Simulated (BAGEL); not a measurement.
**GeH4S (SMILES [SH][GeH3]) at CASPT2(14,12)/6-31G(d) (density fitting with cc-pvqz-jkfit, spherical functions)**

Aim: the vertical ionisation energy of GeH4S at CASPT2(14,12)/6-31G* (density fitting with cc-pvqz-jkfit, spherical functions), from 2 runs. 

Program for the calculation: BAGEL 1.2.2.

1 further run of the same task is left out (it didn't finish).

### Step 1. The system as given

GeH4S has 6 atoms, charge 0, and is taken as a singlet. As SMILES, `[SH][GeH3]`. Geometry: relaxed at PBE0-D4/def2-TZVP.

Bond lengths: S1–Ge2 2.224 Å, S1–H3 1.343 Å, Ge2–H4 1.536 Å, Ge2–H5 1.536 Å, Ge2–H6 1.533 Å. Angles: S1–Ge2–H4 110.4°, S1–Ge2–H5 110.4°, S1–Ge2–H6 104.8°, Ge2–S1–H3 94.6°, H4–Ge2–H5 109.8°, H4–Ge2–H6 110.6°, H5–Ge2–H6 110.6°.

### Step 2. A single-point energy at CASPT2(14,12)/6-31G(d) (density fitting with cc-pvqz-jkfit, spherical functions)

The input, calc.json:

```json
{ "bagel" : [

{
  "title" : "molecule",
  "basis" : "6-31gs.json",
  "df_basis" : "cc-pvqz-jkfit",
  "angstrom" : true,
  "geometry" : [
    { "atom" : "S", "xyz" : [    0.843400,   -1.117400,    1.012200 ] },
    { "atom" : "Ge", "xyz" : [   -0.180000,    0.501500,   -0.118600 ] },
    { "atom" : "H", "xyz" : [    0.574500,   -2.069200,    0.103800 ] },
    { "atom" : "H", "xyz" : [   -1.667600,    0.166300,   -0.305900 ] },
    { "atom" : "H", "xyz" : [    0.485600,    0.702400,   -1.488700 ] },
    { "atom" : "H", "xyz" : [   -0.013600,    1.752500,    0.751000 ] }
  ]
},
{
  "title" : "hf"
},
{
  "title" : "casscf",
  "nstate" : 1,
  "nact" : 12,
  "nclosed" : 19,
  "maxiter" : 200,
  "natocc" : true
},
{
  "title" : "print",
  "file" : "orbitals.molden",
  "orbitals" : true
},
{
  "title" : "smith",
  "method" : "caspt2",
  "ms" : true,
  "xms" : true,
  "sssr" : true,
  "shift" : 0.0,
  "ncore" : 14
}

]}
```

The basis set 6-31G* is read from a file made from the Basis Set Exchange's data (not shown).

The run is started by

```
$ BAGEL_NUM_THREADS=1 BAGEL calc.json > calc.out
```

The log of the run:

```text
* using 1 threads per process

  ===============================================================
  ===============================================================

  *** Geometry ***

  { "atom" : "S", "xyz" : [      1.593795,     -2.111580,      1.912781 ] },
  { "atom" : "Ge", "xyz" : [     -0.340151,      0.947698,     -0.224122 ] },
  { "atom" : "H", "xyz" : [      1.085648,     -3.910221,      0.196154 ] },
  { "atom" : "H", "xyz" : [     -3.151307,      0.314261,     -0.578067 ] },
  { "atom" : "H", "xyz" : [      0.917651,      1.327344,     -2.813235 ] },
  { "atom" : "H", "xyz" : [     -0.025700,      3.311745,      1.419184 ] },

  Number of auxiliary basis functions:      570

  Since a DF basis is specified, we compute 2- and 3-index integrals:
    o Being stored without compression. Storage requirement is 0.015 GB

  Number of basis functions:       58
  Number of electrons      :       52

    * METHOD: MOLECULE                             0.33

  *** RHF ***

  === Nuclear Repulsion ===
   176.8637763218

      * DIIS with orbital gradients will be used.

  === RHF iteration (6-31gs.json) ===
      0      -2474.88668654          0.00831386           0.08
      1      -2474.91792653          0.00279715           0.07
      2      -2474.92087254          0.00118144           0.07
      3      -2474.92133011          0.00027913           0.07
      4      -2474.92135556          0.00005864           0.07
      5      -2474.92135835          0.00001176           0.07
[... 4 lines of this table left out ...]
     10      -2474.92135848          0.00000002           0.07
     11      -2474.92135848          0.00000001           0.07
    * SCF iteration converged.

    * Permanent dipole moment:
           (    0.365518,    -0.186826,     0.577721) a.u.

    * METHOD: HF                                   1.07

  ---------------------------
      CASSCF calculation
  ---------------------------

    * nstate   :      1
    * nclosed  :     19
    * nact     :     12
    * nvirt    :     27
  === CASSCF iteration (6-31gs.json) ===

    * Using the second-order algorithm

      0  0     -2474.93996501     1.32e-03     16.22

      1  0     -2474.97551778     1.78e-03     18.84

      2  0     -2474.99503504     7.26e-04     18.76

[... 45 lines of this table left out ...]

     26  0     -2475.00057250     7.03e-09     19.83

    * Second-order optimization converged. *

     guess   0:   closed 1111111.....         open ............

  === FCI iteration ===

      0  0     -2474.92018230     4.15e-04      1.08
      1  0     -2474.99491773     1.37e-04      1.07
      2  0     -2475.00012463     4.20e-05      1.10
      3  0     -2475.00052621     1.38e-05      1.08
      4  0     -2475.00056651     4.93e-06      1.08
      5  0     -2475.00057155     1.97e-06      1.08
[... 8 lines of this table left out ...]
     14  0     -2475.00057250     2.19e-10      1.10
     15  0 *   -2475.00057250     7.58e-11      1.00

     * ci vector, state   0, <S^2> = -0.0000
       2222222.....     0.9692763261
       222222..2...    -0.0574418343
       22222.2..2..    -0.0539866278

    * METHOD: CASSCF                             550.21

    * METHOD: PRINT                                0.01

  === SMITH program ===

    * freezing 14 orbitals

    * Approximate memory requirement for SMITH calulation per MPI process:
      o Storage requirement for T-amplitude, lambda, and residual is 0.00 GB
      o Storage requirement for MO integrals is 0.00 GB
    * Calculating and saving rdm4f

    * Third and Fock-weighted fourth order RDM ( 1, 1) evaluation
      will be done with 11 passes

    * Zeroth order energy : state  0       -7.8689654200

    * CASPT2 iteration is performed using redundant basis

      ---- iteration ----

        0    -0.30359703     0.00791179      1.28
        1    -0.30549379     0.00104445      1.28
        2    -0.30555149     0.00014910      1.29
        3    -0.30555218     0.00002052      1.28
        4    -0.30555220     0.00000362      1.28
        5    -0.30555220     0.00000049      1.28

      -------------------

    * CASPT2 energy : state  0    -2475.3061247072
        reference weight              0.9256252292

    * METHOD: SMITH                              345.45

  ===============================================================
```

Run time: 15 min. Hardware: 1 thread of Arm Neoverse V2, shared host; peak memory 14 GiB.

### Step 3. The doublet cation

The input, calc.json:

```json
{ "bagel": [

{
  "title": "molecule",
  "basis": "6-31gs.json",
  "df_basis": "cc-pvqz-jkfit",
  "angstrom": true,
  "geometry": [
    { "atom": "S", "xyz": [       0.843400,      -1.117400,       1.012200 ] },
    { "atom": "Ge", "xyz": [      -0.180000,       0.501500,      -0.118600 ] },
    { "atom": "H", "xyz": [       0.574500,      -2.069200,       0.103800 ] },
    { "atom": "H", "xyz": [      -1.667600,       0.166300,      -0.305900 ] },
    { "atom": "H", "xyz": [       0.485600,       0.702400,      -1.488700 ] },
    { "atom": "H", "xyz": [      -0.013600,       1.752500,       0.751000 ] }
  ]
},

{
  "title": "hf",
  "charge": 2
},

{
  "title": "casscf",
  "nstate": 1,
  "nact": 12,
  "nclosed": 19,
  "charge": 1,
  "nspin": 1,
  "maxiter": 200,
  "natocc": true
},

{
  "title": "print",
  "file": "orbitals.molden",
  "orbitals": true
},

{
  "title": "smith",
  "method": "caspt2",
  "ms": true,
  "xms": true,
  "sssr": true,
  "shift": 0.0,
  "ncore": 14
}

]}
```

The basis set 6-31G* is read from a file made from the Basis Set Exchange's data (not shown).

The run is started by

```
$ BAGEL_NUM_THREADS=1 BAGEL calc.json > calc.out
```

The log of the run:

```text
* using 1 threads per process

  ===============================================================
  ===============================================================

  *** Geometry ***

  { "atom" : "S", "xyz" : [      1.593795,     -2.111580,      1.912781 ] },
  { "atom" : "Ge", "xyz" : [     -0.340151,      0.947698,     -0.224122 ] },
  { "atom" : "H", "xyz" : [      1.085648,     -3.910221,      0.196154 ] },
  { "atom" : "H", "xyz" : [     -3.151307,      0.314261,     -0.578067 ] },
  { "atom" : "H", "xyz" : [      0.917651,      1.327344,     -2.813235 ] },
  { "atom" : "H", "xyz" : [     -0.025700,      3.311745,      1.419184 ] },

  Number of auxiliary basis functions:      570

  Since a DF basis is specified, we compute 2- and 3-index integrals:
    o Being stored without compression. Storage requirement is 0.015 GB

  Number of basis functions:       58
  Number of electrons      :       52

    * METHOD: MOLECULE                             0.33

  *** RHF ***

  === Nuclear Repulsion ===
   176.8637763218

      * DIIS with orbital gradients will be used.

  === RHF iteration (6-31gs.json) ===
      0      -2473.78694315          0.01576196           0.07
      1      -2473.89160784          0.00832088           0.07
      2      -2473.91803268          0.00225376           0.07
      3      -2473.92083357          0.00084225           0.07
      4      -2473.92132469          0.00043079           0.07
      5      -2473.92154330          0.00021191           0.07
[... 9 lines of this table left out ...]
     15      -2473.92162748          0.00000001           0.07
     16      -2473.92162748          0.00000001           0.07
    * SCF iteration converged.

    * Permanent dipole moment:
           (   -0.682759,     1.946049,    -0.363808) a.u.

    * METHOD: HF                                   1.40

  ---------------------------
      CASSCF calculation
  ---------------------------

    * nstate   :      1
    * nclosed  :     19
    * nact     :     12
    * nvirt    :     27
  === CASSCF iteration (6-31gs.json) ===

    * Using the second-order algorithm

      0  0     -2474.61723295     1.07e-02     26.37

      1  0     -2474.65582071     1.68e-03     24.42

      2  0     -2474.67544872     8.36e-04     25.33

[... 55 lines of this table left out ...]

     31  0     -2474.68274819     9.12e-09     26.03

    * Second-order optimization converged. *

     guess   0:   closed 111111......         open ......1.....

  === FCI iteration ===

      0  0     -2474.59634162     3.93e-04      1.30
      1  0     -2474.67607876     1.34e-04      1.31
      2  0     -2474.68204429     4.50e-05      1.34
      3  0     -2474.68266666     1.47e-05      1.30
      4  0     -2474.68273322     5.41e-06      1.30
      5  0     -2474.68274402     2.88e-06      1.30
[... 10 lines of this table left out ...]
     16  0     -2474.68274819     1.27e-10      1.33
     17  0 *   -2474.68274819     4.53e-11      1.19

     * ci vector, state   0, <S^2> = 0.7500
       222222a.....    -0.9657601710
       22222.a..2..    -0.0577860836
       222.22a.2...    -0.0502160262

    * METHOD: CASSCF                             835.98

    * METHOD: PRINT                                0.01

  === SMITH program ===

    * freezing 14 orbitals

    * Approximate memory requirement for SMITH calulation per MPI process:
      o Storage requirement for T-amplitude, lambda, and residual is 0.00 GB
      o Storage requirement for MO integrals is 0.00 GB
    * Calculating and saving rdm4f

    * Third and Fock-weighted fourth order RDM ( 1, 1) evaluation
      will be done with 12 passes

    * Zeroth order energy : state  0      -10.5364783196

    * CASPT2 iteration is performed using redundant basis

      ---- iteration ----

        0    -0.28646958     0.00686756      1.30
        1    -0.28799917     0.00086541      1.30
        2    -0.28803937     0.00011846      1.32
        3    -0.28803981     0.00001563      1.30
        4    -0.28803982     0.00000248      1.30
        5    -0.28803982     0.00000032      1.31

      -------------------

    * CASPT2 energy : state  0    -2474.9707880125
        reference weight              0.9310462661

    * METHOD: SMITH                              409.30

  ===============================================================
```

Wall time 21 min (1 thread of Arm Neoverse V2, shared host); peak memory 15 GiB.

### Step 4. Summary of results

At CASPT2(14,12)/6-31G* (density fitting with cc-pvqz-jkfit, spherical functions), 14 core orbitals frozen:

| quantity | value |
| --- | --- |
| singlet GeH4S: total energy | -2475.30612 Eh |
| doublet cation: total energy | -2474.97079 Eh |
| vertical ionisation energy (to the doublet cation) | 9.125 eV |

The vertical ionisation energy comes to 9.12 eV (210 kcal/mol).
